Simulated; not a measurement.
# Ni2F3: one candidate structure, part 2 of 3

Aim: relax Ni2F3 from this start, A-type sesquioxide type (P-3m1, No. 164), and see where it ends.

DFT PBE, scalar-relativistic, plane waves, PAW. The steps go on from the part before.

**3. A loose first relaxation**

File input.yaml:

```yaml
crystal:
  lattice:
    - [3.3387544434, 0.0, 0.0]
    - [-1.6693772217, 2.8914461649, 0.0]
    - [0.0, 0.0, 5.1945595781]
  atoms:
    - { symbol: Ni, position: [0.3333333333, 0.6666666667, 0.245], spin: 1.44 }
    - { symbol: Ni, position: [0.6666666667, 0.3333333333, 0.755], spin: 1.44 }
    - { symbol: F, position: [0.0, 0.0, 0.0] }
    - { symbol: F, position: [0.3333333333, 0.6666666667, 0.645] }
    - { symbol: F, position: [0.6666666667, 0.3333333333, 0.355] }
basis:
  ecutwfc: 420
kpoints:
  mp_grid: { grid: [6, 6, 4] }
hamiltonian:
  xc: pbe
scf:
  occupations: { method: gaussian, width: 0.1 }
  lower_state_search: "off"
output:
  forces: true
  stress: true
  eigenvalues: true
  populations: true
magnetization:
  spin_polarized: true
relax:
  adjacent_minimum: "off"
  f_tol: 0.04
  max_steps: 70
  cell: { stress_tol: 0.4 }
```

Command:

```
$ dft run input.yaml --threads 1 --pin off --max-ram 2560MiB --backend cpu --events-out ev --progress --plain --runs-dir out
```

Output:

```text
Warning: RAYON_NUM_THREADS=1 ignored (pool sized by the plan → 1); use --threads N
Engine: dft, x86_64-unknown-linux-gnu
Pseudopotentials: kind: paw
Pseudopotential: Ni, paw, valence charge 18, recommended cutoff 420 eV (normal), Ni.paw
Pseudopotential: F, paw, valence charge 7, recommended cutoff 420 eV (normal), F.paw
Functional definition: PBE
  parameter kappa = 0.804
  parameter beta = 0.06672455060314922
  exchange = pbe_x(kappa = kappa, mu = beta*pi^2/3)
  correlation = pbe_c(beta = beta)
Crystal: 5 atoms, lattice volume = 50.147 Å³
Basis set: ecut = 420 eV, 977 PW (Γ), exchange–correlation on 48×48×72 points (8 copies of the dense FFT grid, shifted against one another)
Bands: 36, of which v1, the nominal top of the filled ones, is band 29 counted from 1 (28 counted from 0)
Symmetry: 12 space group operations
Space group: P-3m1 (ITA 164), of the structure as read, at distance tolerance 3.7e-5 Å
Magnetic group: BNS 164.85 (UNI 1315), of the structure as read, at distance tolerance 3.7e-5 Å
k-points: 24 of 144
Non-local potential: Ni, projectors of the file, l = 0: 3, l = 1: 2, l = 2: 3, l = 3: 1
Non-local potential: F, projectors of the file, l = 0: 2, l = 1: 2, l = 2: 1
PAW form: soft (Blöchl's): semilocal exchange-correlation on the pseudo side does not see the compensation charge
PAW one-centre angular grid: Ni, 590 points (default); XC on 64 Gauss nodes
PAW one-centre angular grid: F, 110 points (default); XC on 64 Gauss nodes
Initial density: superposition of atomic densities (chi_scale 0.1, normalization cell, long waves kept (reshape's long-wave potential 0.14 eV rms))
Starting moments: Σ|m| = 2.88 μB on 2 of 5 sites
Initial wavefunctions: pseudopotential atomic-orbital guess
Functional: x = pbe(κ = 0.804, μ = 0.2195149727645171), c = pbe(β = 0.06672455060314922)
SCF iter   1: F=—  HF=-14133.914396 eV  |F-HF|=—  |Δ(HF+E_count)|=         —  Δρ=4.56e-1 (↑2.33e-1 ↓4.56e-1)  dr2=1.80e2  dr2_m=7.65e0  M=0.367 μB ∫|m|=0.405 μB  β_m=0.30  ethr=3.10e-3  ⟨swp⟩=5.0  Hψ=6116  notcnv=0  defer=2
preconditioner: auto → Kerker (q_TF=auto, 2.787 Å⁻¹)  [metal: Δε(μ)=0.016 eV  Ē_g=15.601 eV  σ=0.100 eV  W_gap=0.09  n_scr=22 (ndim 8)  ℏωp=33.6 eV  f_vac=0.019  D(μ)=6.87/eV (n_scr^D=110)]
spin=Collinear: Kerker preconditioning applied to the charge; magnetization (m = ρ↑ − ρ↓) channel mixes plain (no charge-response kernel on spin).
SCF iter   2: F=—  HF=-14103.036150 eV  |F-HF|=—  |Δ(HF+E_count)|=    3.09e1  Δρ=6.45e-2 (↑6.45e-2 ↓6.13e-2)  dr2=4.50e0  dr2_m=6.83e-1  M=2.936 μB ∫|m|=2.937 μB  β_m=1.00  ethr=3.10e-3  ⟨swp⟩=4.0  Hψ=4687  notcnv=0  defer=76
SCF iter   3: F=—  HF=-14101.442697 eV  |F-HF|=—  |Δ(HF+E_count)|=    1.59e0  Δρ=4.19e-2 (↑4.19e-2 ↓3.49e-2)  dr2=2.70e0  dr2_m=4.18e-2  M=3.000 μB ∫|m|=3.028 μB  β_m=1.00  ethr=3.10e-3  ⟨swp⟩=2.4  Hψ=2831  notcnv=0  defer=85
SCF iter   4: F=—  HF=-14100.619806 eV  |F-HF|=—  |Δ(HF+E_count)|=   8.23e-1  Δρ=2.29e-2 (↑1.23e-2 ↓2.29e-2)  dr2=2.34e-1  dr2_m=7.16e-2  M=3.000 μB ∫|m|=3.057 μB  β_m=1.00  ethr=3.10e-3  ⟨swp⟩=3.3  Hψ=3625  notcnv=0  defer=85
SCF iter   5: F=—  HF=-14100.867064 eV  |F-HF|=—  |Δ(HF+E_count)|=   2.47e-1  Δρ=1.98e-2 (↑1.44e-2 ↓1.98e-2)  dr2=3.09e-1  dr2_m=1.08e-2  M=3.013 μB ∫|m|=3.078 μB  β_m=1.00  ethr=4.10e-4  ⟨swp⟩=2.2  Hψ=3242  notcnv=0  defer=83
SCF iter   6: F=—  HF=-14100.956940 eV  |F-HF|=—  |Δ(HF+E_count)|=   8.99e-2  Δρ=9.62e-3 (↑6.50e-3 ↓9.62e-3)  dr2=6.83e-2  dr2_m=5.05e-3  M=3.009 μB ∫|m|=3.073 μB  β_m=0.30  ethr=4.10e-4  ⟨swp⟩=2.5  Hψ=2289  notcnv=0  defer=83
Mixer restart at iter 6: flushing history
spin-set hold released at iteration 6 (site moments contracting): the magnetisation degrees of freedom join the quasi-Newton model from the next iteration; the mixer history was flushed
SCF iter   7: F=—  HF=-14101.023829 eV  |F-HF|=—  |Δ(HF+E_count)|=   6.69e-2  Δρ=9.86e-3 (↑4.88e-3 ↓9.86e-3)  dr2=5.31e-2  dr2_m=6.48e-3  M=3.010 μB ∫|m|=3.078 μB  β_m=0.60  ethr=1.20e-4  ⟨swp⟩=1.2  Hψ=2131  notcnv=0  defer=83
SCF iter   8: F=—  HF=-14101.116744 eV  |F-HF|=—  |Δ(HF+E_count)|=   9.29e-2  Δρ=7.29e-3 (↑2.37e-3 ↓7.29e-3)  dr2=1.32e-2  dr2_m=5.58e-3  M=3.010 μB ∫|m|=3.081 μB  β_m=0.82  ethr=9.32e-5  ⟨swp⟩=2.0  Hψ=3285  notcnv=0  defer=83
SCF iter   9: F=—  HF=-14101.132011 eV  |F-HF|=—  |Δ(HF+E_count)|=   1.53e-2  Δρ=5.95e-3 (↑2.51e-3 ↓5.95e-3)  dr2=1.43e-2  dr2_m=2.64e-3  M=3.013 μB ∫|m|=3.084 μB  β_m=0.90  ethr=2.32e-5  ⟨swp⟩=2.0  Hψ=3366  notcnv=0  defer=83
SCF iter  10: F=—  HF=-14101.135568 eV  |F-HF|=—  |Δ(HF+E_count)|=   3.56e-3  Δρ=1.86e-3 (↑1.31e-3 ↓1.86e-3)  dr2=2.47e-3  dr2_m=1.33e-4  M=3.011 μB ∫|m|=3.076 μB  β_m=0.88  ethr=2.32e-5  ⟨swp⟩=2.0  Hψ=3444  notcnv=0  defer=88
SCF iter  11: F=—  HF=-14101.135053 eV  |F-HF|=—  |Δ(HF+E_count)|=   5.15e-4  Δρ=7.73e-4 (↑6.57e-4 ↓7.73e-4)  dr2=7.98e-4  dr2_m=1.18e-5  M=3.012 μB ∫|m|=3.077 μB  β_m=0.78  ethr=4.34e-6  ⟨swp⟩=2.1  Hψ=2920  notcnv=0  defer=88
SCF iter  12: F=—  HF=-14101.134981 eV  |F-HF|=—  |Δ(HF+E_count)|=   7.15e-5  Δρ=2.24e-4 (↑1.86e-4 ↓2.24e-4)  dr2=1.72e-4  dr2_m=3.55e-6  M=3.012 μB ∫|m|=3.077 μB  β_m=0.89  ethr=1.40e-6  ⟨swp⟩=2.1  Hψ=1993  notcnv=0  defer=88
SCF iter  13: F=—  HF=-14101.135023 eV  |F-HF|=—  |Δ(HF+E_count)|=   4.12e-5  Δρ=1.51e-4 (↑1.24e-4 ↓1.51e-4)  dr2=6.72e-5  dr2_m=4.53e-7  M=3.012 μB ∫|m|=3.076 μB  β_m=0.94  ethr=3.02e-7  ⟨swp⟩=2.2  Hψ=2377  notcnv=0  defer=88
SCF iter  14: F=—  HF=-14101.135002 eV  |F-HF|=—  |Δ(HF+E_count)|=   2.03e-5  Δρ=1.22e-4 (↑7.30e-5 ↓1.22e-4)  dr2=1.46e-5  dr2_m=5.16e-7  M=3.012 μB ∫|m|=3.076 μB  β_m=0.86  ethr=1.18e-7  ⟨swp⟩=2.0  Hψ=2437  notcnv=0  defer=88
SCF iter  15: F=—  HF=-14101.135000 eV  |F-HF|=—  |Δ(HF+E_count)|=   2.60e-6  Δρ=3.03e-5 (↑3.03e-5 ↓2.53e-5)  dr2=1.24e-6  dr2_m=8.26e-8  M=3.012 μB ∫|m|=3.076 μB  β_m=0.93  ethr=2.56e-8  ⟨swp⟩=2.0  Hψ=2427  notcnv=0  defer=88
SCF iter  16: F=—  HF=-14101.135000 eV  |F-HF|=—  |Δ(HF+E_count)|=   9.09e-8  Δρ=1.37e-5 (↑7.93e-6 ↓1.37e-5)  dr2=1.56e-7  dr2_m=9.53e-9  M=3.012 μB ∫|m|=3.076 μB  β_m=0.96  ethr=2.18e-9  ⟨swp⟩=2.3  Hψ=2514  notcnv=0  defer=88
SCF iter  17: F=-14101.135000 eV  HF=-14101.135000 eV  |F-HF|=5.46e-12  |Δ(HF+E_count)|=   3.01e-8  Δρ=1.63e-6 (↑1.63e-6 ↓1.51e-6)  dr2=5.87e-9  dr2_m=1.08e-10  M=3.012 μB ∫|m|=3.076 μB  ethr=1.75e-10  ⟨swp⟩=10.1  Hψ=7193  notcnv=0
SCF 1 converged in 17 iterations: F = -14101.135000 eV  dr2 = 5.87e-9
relax step   1: F+E_penalty+E_count = -14101.13499972 eV  Δ(F+E_penalty+E_count) = +0.000e0 eV  max|allowed force component| = 2.030e0 eV/Å  Δτ_max = 0.0000 Å  P = +17.575 GPa  Ω = 50.147 Å³  (17 SCF iters, dr2 threshold 1.00e-7 eV, accepted)
[... from here on, the SCF cycles and remarks between the steps are left out ...]
relax step   2: F+E_penalty+E_count = -14101.48997232 eV  Δ(F+E_penalty+E_count) = -3.550e-1 eV  max|allowed force component| = 1.266e0 eV/Å  Δτ_max = 0.0315 Å  P = +8.182 GPa  Ω = 52.715 Å³  energy of the carried Pulay correction = -1.260e-2 eV  (11 SCF iters, dr2 threshold 5.00e-7 eV, accepted)
relax step   3: F+E_penalty+E_count = -14101.75875862 eV  Δ(F+E_penalty+E_count) = -2.688e-1 eV  max|allowed force component| = 4.623e-1 eV/Å  Δτ_max = 0.0737 Å  P = +0.873 GPa  Ω = 54.962 Å³  energy of the carried Pulay correction = -2.313e-2 eV  (11 SCF iters, dr2 threshold 5.00e-7 eV, accepted)
relax step   4: F+E_penalty+E_count = -14101.85154549 eV  Δ(F+E_penalty+E_count) = -9.279e-2 eV  max|allowed force component| = 3.190e-1 eV/Å  Δτ_max = 0.0664 Å  P = -0.028 GPa  Ω = 55.775 Å³  energy of the carried Pulay correction = -2.683e-2 eV  (12 SCF iters, dr2 threshold 5.00e-7 eV, accepted)
relax step   5: F+E_penalty+E_count = -14101.86792013 eV  Δ(F+E_penalty+E_count) = -1.637e-2 eV  max|allowed force component| = 1.313e-1 eV/Å  Δτ_max = 0.0303 Å  P = -0.027 GPa  Ω = 55.769 Å³  energy of the carried Pulay correction = -2.680e-2 eV  (12 SCF iters, dr2 threshold 5.00e-7 eV, accepted)
relax step   6: F+E_penalty+E_count = -14101.87091725 eV  Δ(F+E_penalty+E_count) = -2.997e-3 eV  max|allowed force component| = 4.788e-2 eV/Å  Δτ_max = 0.0207 Å  P = +0.541 GPa  Ω = 55.627 Å³  energy of the carried Pulay correction = -2.616e-2 eV  (10 SCF iters, dr2 threshold 5.00e-7 eV, accepted)
relax step   7: F+E_penalty+E_count = -14101.87114200 eV  Δ(F+E_penalty+E_count) = -2.248e-4 eV  max|allowed force component| = 8.076e-3 eV/Å  Δτ_max = 0.0060 Å  P = -0.021 GPa  Ω = 55.792 Å³  energy of the carried Pulay correction = -2.691e-2 eV  (8 SCF iters, dr2 threshold 5.00e-7 eV, accepted)
relax step   8: F+E_penalty+E_count = -14101.97900259 eV  Δ(F+E_penalty+E_count) = -1.079e-1 eV  max|allowed force component| = 1.250e-2 eV/Å  Δτ_max = 0.0000 Å  P = +2.788 GPa  Ω = 55.792 Å³  stress off target by 6.07e0 GPa  SCF on the basis re-selected at this cell (its energy is not comparable with the rows above)  (9 SCF iters)
relax step   9: F+E_penalty+E_count = -14102.03179467 eV  Δ(F+E_penalty+E_count) = -5.279e-2 eV  max|allowed force component| = 4.144e-3 eV/Å  Δτ_max = 0.0166 Å  P = +1.419 GPa  Ω = 57.293 Å³  energy of the carried Pulay correction = -8.065e-3 eV  (8 SCF iters, dr2 threshold 5.00e-7 eV, accepted)
relax step  10: F+E_penalty+E_count = -14102.05132318 eV  Δ(F+E_penalty+E_count) = -1.953e-2 eV  max|allowed force component| = 5.705e-2 eV/Å  Δτ_max = 0.0272 Å  P = +0.668 GPa  Ω = 58.702 Å³  energy of the carried Pulay correction = -1.752e-2 eV  (10 SCF iters, dr2 threshold 5.00e-7 eV, accepted)
relax step  11: F+E_penalty+E_count = -14102.05076997 eV  Δ(F+E_penalty+E_count) = +5.532e-4 eV  max|allowed force component| = 9.154e-3 eV/Å  Δτ_max = 0.0069 Å  P = +0.134 GPa  Ω = 58.931 Å³  energy of the carried Pulay correction = -1.921e-2 eV  (8 SCF iters, dr2 threshold 5.00e-7 eV, accepted)
relax step  12: F+E_penalty+E_count = -14102.09696403 eV  Δ(F+E_penalty+E_count) = -4.619e-2 eV  max|allowed force component| = 5.513e-3 eV/Å  Δτ_max = 0.0000 Å  P = +0.883 GPa  Ω = 58.931 Å³  stress off target by 2.46e0 GPa  SCF on the basis re-selected at this cell (its energy is not comparable with the rows above)  (9 SCF iters)
relax step  13: F+E_penalty+E_count = -14102.11094483 eV  Δ(F+E_penalty+E_count) = -1.398e-2 eV  max|allowed force component| = 2.257e-2 eV/Å  Δτ_max = 0.0170 Å  P = +0.486 GPa  Ω = 60.057 Å³  energy of the carried Pulay correction = -5.422e-3 eV  (10 SCF iters, dr2 threshold 5.00e-7 eV, accepted)
relax step  14: F+E_penalty+E_count = -14102.10047874 eV  Δ(F+E_penalty+E_count) = +1.047e-2 eV  max|allowed force component| = 1.486e-1 eV/Å  Δτ_max = 0.0420 Å  P = -0.562 GPa  Ω = 61.933 Å³  energy of the carried Pulay correction = -1.656e-2 eV  (11 SCF iters, dr2 threshold 5.00e-7 eV, accepted)
relax step  15: F+E_penalty+E_count = -14102.11122593 eV  Δ(F+E_penalty+E_count) = -1.075e-2 eV  max|allowed force component| = 3.893e-3 eV/Å  Δτ_max = 0.0283 Å  P = +0.050 GPa  Ω = 61.047 Å³  energy of the carried Pulay correction = -1.096e-2 eV  (8 SCF iters, dr2 threshold 5.00e-7 eV, accepted)
relax step  16: F+E_penalty+E_count = -14102.13037796 eV  Δ(F+E_penalty+E_count) = -1.915e-2 eV  max|allowed force component| = 1.722e-3 eV/Å  Δτ_max = 0.0000 Å  P = +0.308 GPa  Ω = 61.047 Å³  stress off target by 1.02e0 GPa  SCF on the basis re-selected at this cell (its energy is not comparable with the rows above)  (9 SCF iters)
relax step  17: F+E_penalty+E_count = -14102.13241749 eV  Δ(F+E_penalty+E_count) = -2.040e-3 eV  max|allowed force component| = 6.307e-3 eV/Å  Δτ_max = 0.0139 Å  P = +0.277 GPa  Ω = 61.789 Å³  energy of the carried Pulay correction = -3.465e-3 eV  (7 SCF iters, dr2 threshold 5.00e-7 eV, accepted)
relax step  18: F+E_penalty+E_count = -14102.12969446 eV  Δ(F+E_penalty+E_count) = +2.723e-3 eV  max|allowed force component| = 3.111e-3 eV/Å  Δτ_max = 0.0164 Å  P = +0.038 GPa  Ω = 62.553 Å³  energy of the carried Pulay correction = -7.329e-3 eV  (7 SCF iters, dr2 threshold 5.00e-7 eV, accepted)
relax step  19: F+E_penalty+E_count = -14102.13935363 eV  Δ(F+E_penalty+E_count) = -9.659e-3 eV  max|allowed force component| = 2.760e-3 eV/Å  Δτ_max = 0.0000 Å  P = +0.140 GPa  Ω = 62.553 Å³  stress off target by 4.48e-1 GPa  SCF on the basis re-selected at this cell (its energy is not comparable with the rows above)  (9 SCF iters)
relax step  20: F+E_penalty+E_count = -14102.13815165 eV  Δ(F+E_penalty+E_count) = +1.202e-3 eV  max|allowed force component| = 4.289e-3 eV/Å  Δτ_max = 0.0103 Å  P = +0.046 GPa  Ω = 63.144 Å³  energy of the carried Pulay correction = -2.643e-3 eV  (7 SCF iters, dr2 threshold 5.00e-7 eV, accepted)
relax step  21: F+E_penalty+E_count = -14102.14152885 eV  Δ(F+E_penalty+E_count) = -3.377e-3 eV  max|allowed force component| = 4.349e-3 eV/Å  Δτ_max = 0.0000 Å  P = +0.070 GPa  Ω = 63.144 Å³  stress off target by 2.28e-1 GPa  SCF on the basis re-selected at this cell (its energy is not comparable with the rows above)  (8 SCF iters)
basis re-selected at this cell: Δ(F+E_penalty+E_count) = -3.377e-3 eV, ΔP = +0.024 GPa vs the last step (what re-selecting the basis moved, of the pressure what is left beyond the Pulay correction that the steps carried, after the strain that the cell walked since its last selection, with what the two solves' SCF thresholds leave and, on support functions, any second-order correction that the steps lacked; it is no measure of the basis error at this ecutwfc). This SCF's stress stands 2.28e-1 GPa from its target on what of the cell is left free (relax.cell.stress_tol is 4.00e-1 GPa) and its largest allowed force component is 4.35e-3 eV/Å (relax.f_tol is 4.00e-2 eV/Å): within both
SCF converged after 8 iterations
an eigenvalue changed by more than its tolerance at an iteration that met the thresholds in force, so the SCF went on 1 time: the last check found none over its tolerance
Magnetization: 3.0216 μB (30.0108 up, 26.9892 down)
Absolute magnetization: 3.0929 μB (∫|ρ↑−ρ↓|, with the PAW one-centre terms)
Spin contamination: 0.0092 ħ² per cell (⟨S²⟩ above its minimum at these occupations)
Per-site moments (μB) at R_I (Å): [(1.3181571737595146, 0.8350356072644405), (1.3181571737595148, 0.8350356072644409), (0.08266208108872872, 0.9542666689275198), (0.0952605294028417, 0.8350356072644409), (0.09526052940284152, 0.8350356072644405)]
Free energy (F): -14102.141529 eV
Harris-Foulkes:  -14102.141529 eV  (|F-HF|=4.55e-11)
Internal energy: -14102.120748 eV  (E = F + TS)
E sigma→0 (E₀):  -14102.131138 eV
Entropy (-TS):   -0.020781 eV (-4.156 meV/atom)
Fermi energy:    8.141320 eV
--- Per-component energies (eV) ---
  E_band       = -1011.662535
  E_kinetic    = 1173.587702
  E_local      = -11610.963093  (includes V_loc(G=0)·N_el)
  E_nonlocal   = 1525.806469
  E_hartree    = 4850.830143
  E_xc         = -399.728123
  E_vxc        = -512.971946  (∫ρ·V_xc dr)
  E_paw        = -3883.872213  (= ΣΔE_a)
  E_vpaw       = -1288.790421  (= ΣTr[D̂ρ^β])
  E_aug_tail   = 0.007589  (compensation charges beyond the density's cutoff)
  E_ewald      = -5757.789220
  E_smearing   = -0.020781  (= −TS)
  E_closure    = 0.000000  (closes the sum)
  Σ components = -14102.141529   (vs F -14102.141529, Δ=0.00e0)
--- Forces (eV/Å), atoms counted from 1 ---
  atom   1  Ni     0.00000000     0.00000000    -0.00078935
  atom   2  Ni    -0.00000000    -0.00000000     0.00078935
  atom   3  F      0.00000000     0.00000000     0.00000000
  atom   4  F      0.00000000     0.00000000     0.00434948
  atom   5  F      0.00000000    -0.00000000    -0.00434948
  max |Σ_I F_I| component: 1.85e-17 eV/Å
--- Stress (GPa, compression-positive) ---
       -0.009242      -0.000000      -0.000000
        0.000000      -0.009242      -0.000000
       -0.000000      -0.000000       0.227964
  P = ⅓ Tr σ = 0.0698 GPa (0.698 kbar)
--- Band table (eV; the first three rows and the last of 48) ---
  k-point 0 ↑: bands = ["-96.0430", "-96.0428", "-56.5641", "-56.5641", "-56.5637", "-56.5637", "-56.2668", "-56.2635", "-17.1622", "-16.6736", "-16.5451", "0.3239", "0.9869", "0.9869", "1.3155", "1.3155", "1.3640", "2.2550", "2.2550", "2.8318", "5.7419", "5.7419", "5.9948", "5.9948", "6.0593", "6.4122", "6.4122", "6.4981", "6.7101", "6.7101", "7.9355", "11.3992", "12.1593", "18.9582", "19.0777", "20.6880"]
[... 3 lines left out ...]
--- Relaxed structure (16 steps of the walk, 16 accepted, 5 SCFs on fresh bases) ---
  F+E_penalty+E_count = -14102.14152885 eV   max|allowed force component| = 4.349e-3 eV/Å   (the final SCF, on the basis selected at the relaxed cell)
  cell:  # Å, volume = 63.1443 Å³
    - [3.233875766645135, 6.94061814359552e-33, 1.3301119332913178e-16]
    - [-1.6169378833225676, 2.800618566597565, -6.650559666456589e-17]
    - [2.0694381094064804e-16, -6.782343565068477e-34, 6.971991380138189]
  atoms:
    - { symbol: Ni, position: [0.3333333333333333, 0.6666666666666666, 0.19591409572177182] }
    - { symbol: Ni, position: [0.6666666666666667, 0.3333333333333333, 0.8040859042782283] }
    - { symbol: F, position: [4.003936594227047e-34, 2.6865163655985223e-34, -2.0037003521418605e-19] }
    - { symbol: F, position: [0.3333333333333333, 0.6666666666666666, 0.6918862693320122] }
    - { symbol: F, position: [0.6666666666666666, 0.3333333333333333, 0.3081137306679876] }
--- Löwdin populations: 5 sites ---
  site symbol       q [e]    m [muB]
     0     Ni     16.9920     1.3556
     1     Ni     16.9920     1.3556
     2      F      7.6192     0.0842
     3      F      7.5955     0.1189
     4      F      7.5955     0.1189
  spilling = 0.003612 (of n_electrons = 57.000000)
```

Run time: 68 s. Hardware: 1 thread of Intel Xeon 6975P-C (Granite Rapids), shared host; peak memory 0.42 GiB.

Step by step:

```csv
step,energy from step 1 (eV/cell),largest force component (eV/Å),pressure (GPa),volume (Å³)
1,0.0000,2.0295,17.58,50.15
2,-0.3550,1.2659,8.18,52.71
3,-0.6238,0.4623,0.87,54.96
4,-0.7165,0.3190,-0.03,55.78
5,-0.7329,0.1313,-0.03,55.77
6,-0.7359,0.0479,0.54,55.63
7,-0.7361,0.0081,-0.02,55.79
8,-0.8440,0.0125,2.79,55.79
9,-0.8968,0.0041,1.42,57.29
10,-0.9163,0.0570,0.67,58.70
11,-0.9158,0.0092,0.13,58.93
12,-0.9620,0.0055,0.88,58.93
13,-0.9759,0.0226,0.49,60.06
14,-0.9655,0.1485,-0.56,61.93
15,-0.9762,0.0039,0.05,61.05
16,-0.9954,0.0017,0.31,61.05
17,-0.9974,0.0063,0.28,61.79
18,-0.9947,0.0031,0.04,62.55
19,-1.0044,0.0028,0.14,62.55
20,-1.0032,0.0043,0.05,63.14
21,-1.0065,0.0043,0.07,63.14
```

Step 1 is the start. Steps 8, 12, 16, 19, 21 each repeat the geometry before them on a plane-wave basis chosen anew, so the energy can jump there without any move. The walk judges its steps with a correction for the finite basis (Pulay term) that this column leaves out, so accepted steps can climb here and lower ones be refused.

|  | before | after | change |
| --- | --- | --- | --- |
| a (Å) | 3.339 | 3.234 | -3.1 % |
| b (Å) | 3.339 | 3.234 | -3.1 % |
| c (Å) | 5.195 | 6.972 | +34.2 % |
| volume (Å³/atom) | 10.03 | 12.63 | +25.9 % |
| shortest distance (Å) | 2.011 | 2.024 | +0.7 % |
| space group (0.01 Å) | P-3m1 | P-3m1 | same |

The end holds layers, chains or molecules that no bond joins, and this functional has no dispersion term, so the space between them comes out too large.

The run keeps the 12 symmetry operations of the start, so it could not have lowered the symmetry.

Site by site:

| atom | moment in the atom's sphere (μB) | Löwdin electrons |
| --- | --- | --- |
| Ni1 | 1.32 | 16.99 |
| Ni2 | 1.32 | 16.99 |
| F3 | 0.08 | 7.62 |
| F4 | 0.10 | 7.60 |
| F5 | 0.10 | 7.60 |

The Löwdin counts miss 0.21 of the 57 electrons, which the atomic orbitals do not span, so they are no charges.

(Continued in part 3 of 3.)
